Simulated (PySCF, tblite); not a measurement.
**C4H10Se: geometry, infrared bands and NMR shifts**

Aim: predict the infrared bands and NMR shifts of C4H10Se (`CC(C)C[SeH]`).

The runs use tblite 0.8.0 and PySCF 2.14.0, with density-fitted response routines of our own; the level of theory stands in each step. All values are computed, except where a source is named. Atoms are numbered from 0 throughout.

**1. The molecule as given**

15 atoms, charge 0, multiplicity 1; geometry from: force field or distance geometry start.

Bonds of the start (Å): C0–C1 1.48, C1–C2 1.49, C1–C3 1.51, C3–Se4 1.98, C0–H5 1.12, C0–H6 1.11, C0–H7 1.12, C1–H8 1.15, C2–H9 1.12, C2–H10 1.12, C2–H11 1.10, C3–H12 1.08, C3–H13 1.10, Se4–H14 1.55.

**2. Geometry optimisation with GFN2-xTB**

The job: settings as JSON, then the geometry in Å.

```
{"job": {"kind": "relax", "xc": "GFN2-xTB", "basis": "xTB"}, "charge": 0, "multiplicity": 1}
C     -1.097500    -1.024400     0.124400
C     -0.091200     0.060000     0.221400
C     -0.609200     1.429500     0.520800
C      0.873300     0.167500    -0.937200
Se     1.773400    -1.591100    -0.960700
H     -1.339000    -1.409800     1.145900
H     -2.020100    -0.701200    -0.409500
H     -0.641800    -1.891900    -0.414500
H      0.545600    -0.193400     1.139500
H     -0.825500     1.530800     1.610900
H      0.233000     2.144400     0.325300
H     -1.442700     1.765700    -0.108000
H      0.381700     0.326100    -1.890100
H      1.592600     0.962500    -0.701900
H      2.662800    -1.566800     0.311700
```

On the command line:

```console
$ OMP_NUM_THREADS=1 python probes_run.py task.json out
```

One launch serves the whole session: the jobs run in the order shown.

What it wrote:

```text
step      E/eV     max force
  0    -457.42917    2.167
  1    -457.63620    1.142
  2    -457.72581    0.835
  3    -457.80180    0.711
  4    -457.86673    0.865
  5    -457.91714    0.695
  6    -457.94618    0.379
  7    -457.96243    0.316
  8    -457.97406    0.261
  9    -457.98166    0.225
 10    -457.98933    0.241
 11    -457.99565    0.217
 12    -458.00142    0.228
 13    -458.00787    0.206
 14    -458.01450    0.219
 15    -458.02005    0.161
 16    -458.02422    0.136
 17    -458.02736    0.118
 18    -458.03011    0.161
 19    -458.03228    0.121
 20    -458.03396    0.093
 21    -458.03599    0.139
 22    -458.03917    0.188
 23    -458.04353    0.256
 24    -458.04815    0.230
 25    -458.05248    0.194
 26    -458.05719    0.173
 27    -458.06307    0.247
 28    -458.06953    0.255
 29    -458.07464    0.170
 30    -458.07794    0.155
 31    -458.08026    0.121
 32    -458.08230    0.146
 33    -458.08340    0.126
 34    -458.08470    0.080
 35    -458.08519    0.067
 36    -458.08579    0.070
 37    -458.08636    0.091
 38    -458.08711    0.075
 39    -458.08760    0.055
 40    -458.08799    0.065
 41    -458.08835    0.057
 42    -458.08869    0.046
 43    -458.08892    0.038
 44    -458.08906    0.022
 45    -458.08916    0.025
 46    -458.08923    0.024
 47    -458.08929    0.020
 48    -458.08932    0.015
 49    -458.08935    0.018
 50    -458.08939    0.023
 51    -458.08943    0.024
 52    -458.08948    0.019
 53    -458.08952    0.021
 54    -458.08958    0.021
 55    -458.08966    0.027
 56    -458.08977    0.033
 57    -458.08987    0.024
 58    -458.08994    0.017
 59    -458.08998    0.015
 60    -458.09002    0.016
 61    -458.09006    0.016
 62    -458.09009    0.016
 63    -458.09012    0.012
 64    -458.09014    0.014
 65    -458.09017    0.015
 66    -458.09020    0.013
 67    -458.09023    0.014
 68    -458.09026    0.013
 69    -458.09029    0.011
 70    -458.09031    0.012
 71    -458.09034    0.015
 72    -458.09036    0.010
 73    -458.09036    0.005
```

Along the way: (not every step is listed)

| step | energy from step 0 (eV) | largest force (eV/Å) |
| --- | --- | --- |
| 0 | 0.0000 | 2.1672 |
| 1 | -0.2070 | 1.1417 |
| 2 | -0.2966 | 0.8347 |
| 3 | -0.3726 | 0.7110 |
| 4 | -0.4376 | 0.8653 |
| 5 | -0.4880 | 0.6950 |
| 6 | -0.5170 | 0.3786 |
| 7 | -0.5333 | 0.3160 |
| 8 | -0.5449 | 0.2614 |
| 14 | -0.5853 | 0.2192 |
| 20 | -0.6048 | 0.0935 |
| 26 | -0.6280 | 0.1727 |
| 32 | -0.6531 | 0.1455 |
| 38 | -0.6579 | 0.0751 |
| 44 | -0.6599 | 0.0224 |
| 50 | -0.6602 | 0.0229 |
| 56 | -0.6606 | 0.0329 |
| 62 | -0.6609 | 0.0157 |
| 68 | -0.6611 | 0.0131 |
| 69 | -0.6611 | 0.0114 |
| 70 | -0.6611 | 0.0117 |
| 71 | -0.6612 | 0.0149 |
| 72 | -0.6612 | 0.0099 |
| 73 | -0.6612 | 0.0046 |

Distances of close pairs at the start and the end, largest changes first:

| bond | before (Å) | after (Å) | change (Å) |
| --- | --- | --- | --- |
| Se4–H14 | 1.553 | 1.447 | -0.106 |
| C1–H8 | 1.146 | 1.097 | -0.049 |
| C0–C1 | 1.483 | 1.524 | +0.042 |
| C2–H10 | 1.122 | 1.088 | -0.034 |
| C1–C2 | 1.494 | 1.528 | +0.034 |
| C0–H5 | 1.118 | 1.087 | -0.031 |
| C0–H7 | 1.118 | 1.088 | -0.030 |
| C2–H9 | 1.116 | 1.087 | -0.029 |

The next job starts from the end point, and lists it.

**3. Infrared spectrum with GFN2-xTB**

The job: settings as JSON, then the geometry in Å.

```
{"job": {"kind": "ir", "xc": "GFN2-xTB", "basis": "xTB"}, "charge": 0, "multiplicity": 1}
C     -1.098595    -0.995515     0.199265
C      0.007319     0.044001     0.339408
C     -0.584815     1.431672     0.582172
C      0.882819     0.090109    -0.906700
Se     1.933122    -1.552083    -1.214750
H     -1.680708    -1.059344     1.115131
H     -1.766132    -0.730674    -0.618253
H     -0.673848    -1.976325    -0.006195
H      0.635296    -0.222796     1.198633
H     -1.211441     1.421220     1.470606
H      0.201427     2.169909     0.724991
H     -1.195700     1.737009    -0.265057
H      0.276915     0.204351    -1.807938
H      1.598377     0.913292    -0.859646
H      2.671549    -1.466836     0.026422
```

What it wrote:

```text
mode    cm-1     km/mol
  1      82.8      1.43
  2     155.1     14.83
  3     176.7      0.62
  4     204.3      0.02
  5     234.2      0.42
  6     293.7      1.65
  7     383.9      0.65
  8     426.6      2.73
  9     602.7      1.98
 10     688.8      8.73
 11     830.8     15.04
 12     884.8      2.25
 13     949.2      2.15
 14     976.8      7.37
 15     986.0      0.06
 16    1065.3     14.49
 17    1134.9      4.22
 18    1180.1      9.14
 19    1209.3      1.41
 20    1220.9     24.58
 21    1314.0      0.36
 22    1330.5      4.92
 23    1408.2      6.93
 24    1419.9      6.18
 25    1432.2      0.68
 26    1490.1      0.47
 27    1495.4      2.58
 28    1502.4      2.34
 29    1504.5      5.56
 30    2045.2    431.44
 31    2911.7     36.85
 32    2955.4     22.49
 33    2966.5     18.48
 34    3024.3     23.36
 35    3028.2     13.06
 36    3031.7     28.96
 37    3032.2     64.43
 38    3040.2     14.89
 39    3043.9     51.40
```

The strongest bands and the atoms that carry them (share of the mass-weighted mode):

| cm⁻¹ | km/mol | atoms |
| --- | --- | --- |
| 1221 | 24.6 | H13 32 %, H12 32 %, C3 12 % |
| 2045 | 431.4 | H14 99 % |
| 2912 | 36.9 | H8 92 % |
| 2955 | 22.5 | H13 87 % |
| 3024 | 23.4 | H7 62 %, H6 13 %, H11 11 % |
| 3032 | 29.0 | H10 67 %, H9 10 % |
| 3032 | 64.4 | H6 51 %, H11 37 % |
| 3044 | 51.4 | H5 62 %, H9 27 % |

**4. NMR shieldings: PBE0/pcSseg-1**

Settings changed since step 3:

```diff
@@ -1,2 +1,2 @@
-{"job": {"kind": "ir", "xc": "GFN2-xTB", "basis": "xTB"}, "charge": 0, "multiplicity": 1}
+{"job": {"kind": "nmr", "xc": "PBE0", "basis": "pcSseg-1"}, "charge": 0, "multiplicity": 1}
 C     -1.098595    -0.995515     0.199265
```

With the program's defaults for keys left out, this is: GIAO PBE0/pcSseg-1 NMR shielding, non-relativistic, gas phase.

What it wrote:

```text
coarse grid: 52776 points
cycle   1  E = -2559.1981074494  dE = -7.331e-01  |g| = 7.299e-01  |ddm| = 3.334e+00
cycle   2  E = -2559.1965565246  dE =  1.551e-03  |g| = 5.190e-01  |ddm| = 6.588e-01
cycle   3  E = -2559.2362708760  dE = -3.971e-02  |g| = 1.411e-01  |ddm| = 4.788e-01
cycle   4  E = -2559.2410953516  dE = -4.824e-03  |g| = 3.514e-02  |ddm| = 1.772e-01
cycle   5  E = -2559.2414068349  dE = -3.115e-04  |g| = 9.767e-03  |ddm| = 4.002e-02
cycle   6  E = -2559.2414292787  dE = -2.244e-05  |g| = 1.049e-03  |ddm| = 8.058e-03
cycle   7  E = -2559.2414294519  dE = -1.732e-07  |g| = 5.235e-04  |ddm| = 1.304e-03
final grid: 111632 points
cycle   8  E = -2559.2414800921  dE = -9.097e-08  |g| = 6.418e-04  |ddm| = 2.399e-03
cycle   9  E = -2559.2414800392  dE =  5.294e-08  |g| = 7.985e-04  |ddm| = 1.181e-03
cycle  10  E = -2559.2414801907  dE = -1.515e-07  |g| = 5.362e-05  |ddm| = 6.503e-04
cycle  11  E = -2559.2414801914  dE = -7.230e-10  |g| = 1.039e-05  |ddm| = 5.529e-05
converged SCF energy = -2559.2414801914

GIAO shielding tensors (ppm)
atom      isotropic    diamagn.    paramagn.     s11        s22        s33       span
  0 C      164.319     247.675     -83.356    149.579    157.249    186.128     36.549
  1 C      148.702     245.686     -96.984    132.203    150.621    163.281     31.078
  2 C      161.114     247.442     -86.328    144.581    150.941    187.820     43.239
  3 C      147.534     247.205     -99.671    121.959    147.236    173.407     51.448
  4 Se    1827.606    2997.745   -1170.139   1455.389   1644.277   2383.151    927.762
  5 H       30.709      30.367       0.342     26.519     27.876     37.732     11.213
  6 H       31.391      30.838       0.553     28.335     28.597     37.240      8.905
  7 H       29.196      29.908      -0.712     22.832     30.994     33.761     10.929
  8 H       30.441      32.841      -2.400     26.053     30.572     34.696      8.643
  9 H       30.436      30.118       0.317     25.762     27.921     37.625     11.864
 10 H       30.573      30.367       0.206     25.988     28.486     37.246     11.257
 11 H       31.053      30.603       0.450     27.674     28.862     36.625      8.951
 12 H       30.212      30.732      -0.520     24.686     29.840     36.111     11.424
 13 H       28.603      30.778      -2.176     20.520     30.033     35.255     14.736
 14 H       30.252      30.224       0.029     21.006     26.977     42.775     21.769
```

Run time: 74 s. Hardware: 1 thread of Intel Xeon at 2.50GHz, shared host; peak memory 0.75 GiB.

The references, computed at this level on geometries of the same kind, shield at (ppm): 1H TMS 31.72, 13C TMS 186.9, 77Se Me2Se 1758. Their shielding less the atom's gives the shift. The references are single molecules in the gas phase. Atoms listed in one row are averaged.

| atoms | environment | σ (ppm) | δ (ppm) |
| --- | --- | --- | --- |
| C3 | sp3 CH2 bonded to Se | 147.5 | 39.4 |
| C1 | sp3 CH | 148.7 | 38.2 |
| C0, C2 | methyl carbon | 162.7 | 24.2 |
| H12, H13 | hydrogen on an sp3 CH2 bonded to Se | 29.41 | 2.31 |
| H14 | hydrogen on a selenium bonded to C | 30.25 | 1.46 |
| H8 | hydrogen on an sp3 CH | 30.44 | 1.28 |
| H5, H6, H7, H9, H10, H11 | hydrogen on a methyl carbon | 30.56 | 1.16 |
| Se4 | selenium bonded to C, H | 1828 | -69 |

Charges from the same density, by scheme (e):

| atoms | Mulliken | IAO | Hirshfeld | ESP fit |
| --- | --- | --- | --- | --- |
| C0, C2 | -0.21 | -0.42 | -0.12 | -0.48 |
| C1 | -0.37 | -0.09 | -0.02 | 0.53 |
| C3 | -0.25 | -0.35 | -0.08 | -0.37 |
| Se4 | -0.16 | -0.02 | -0.01 | -0.23 |

Mayer bond orders: C0–C1 1.02, C1–C2 1.03, C1–C3 0.97, C3–Se4 1.04.

The fields below are evaluated on a grid from the run's orbitals.

Frontier orbitals at PBE0/pcSseg-1, with the share of their density that lies nearest to each atom:

| orbital | energy (eV) | lies on |
| --- | --- | --- |
| HOMO | -6.41 | Se4 76 %; H14 10 % |
| LUMO | 0.37 | Se4 38 %; H14 21 %; C3 11 % |

ELF in a plane through or near 5 of the atoms.

Values, 10 rows by 14 columns:
```
0.00 0.00 0.00 0.00 0.00 0.00 0.00 0.00 0.00 0.00 0.00 0.00 0.00 0.00
0.00 0.00 0.00 0.00 0.00 0.00 0.00 0.00 0.00 0.00 0.00 0.00 0.00 0.00
0.00 0.00 0.00 0.00 0.01 0.76 0.65 0.01 0.77 0.63 0.02 0.00 0.00 0.00
0.00 0.05 0.63 0.59 0.07 0.96 0.96 0.03 0.84 0.72 0.08 0.01 0.00 0.00
0.00 0.42 0.85 0.54 0.52 0.69 0.75 0.59 0.56 0.38 0.37 0.07 0.00 0.00
0.01 0.24 0.68 0.59 0.23 0.52 0.64 0.42 0.41 0.25 0.32 0.06 0.00 0.00
0.00 0.06 0.65 0.91 0.90 0.09 0.64 0.27 0.55 0.19 0.00 0.00 0.00 0.00
0.00 0.00 0.26 0.69 0.22 0.37 1.00 0.73 0.81 0.68 0.02 0.00 0.00 0.00
0.00 0.00 0.00 0.00 0.00 0.06 0.64 0.11 0.10 0.07 0.00 0.00 0.00 0.00
0.00 0.00 0.00 0.00 0.00 0.00 0.00 0.00 0.00 0.00 0.00 0.00 0.00 0.00
```
The map spans 10.8 Å across and 9.2 Å up, centred on the molecule. Atoms in the plane (x, y in Å): C0 (0.4, -1.5), C2 (1.4, 0.8), Se4 (-2.7, -0.1), H7 (-0.6, -2.0), H13 (-1.0, 1.7).

On the surface of density 0.002 e/bohr³ the electrostatic potential runs from -0.96 V near Se4 to 0.86 V near H14.

**5. Results**

| quantity | value |
| --- | --- |
| strongest single infrared mode (GFN2-xTB) | 2045 cm⁻¹, 431 km/mol |
| zero-point energy (GFN2-xTB) | 79.6 kcal/mol |
| 13C shifts against TMS (PBE0/pcSseg-1, means over atoms taken as alike) | 39.4, 38.2, 24.2 ppm |
| 1H shifts against TMS (PBE0/pcSseg-1, means over atoms taken as alike) | 2.31, 1.46, 1.28, 1.16 ppm |
| 77Se shifts against Me2Se (PBE0/pcSseg-1) | -69 ppm |
| surface potential, least and greatest | -0.96 V and 0.86 V |

What this shows: Relaxing lowered the energy by 0.661 eV in 73 steps; the close pair that moved most is Se4–H14, from 1.553 to 1.447 Å. No mode is imaginary among the 39: a minimum at this level. The strongest single mode, at 2045 cm⁻¹, moves mainly H14. GFN2-xTB is a fitted tight-binding method: band positions and strengths are rough. Its intensities can rank the bands wrongly. At PBE0/pcSseg-1: The largest span, 928 ppm, is at Se4, where the paramagnetic term is -1170 ppm. Spin-orbit coupling is left out, which matters for shieldings and couplings at and beside the heavy atoms.
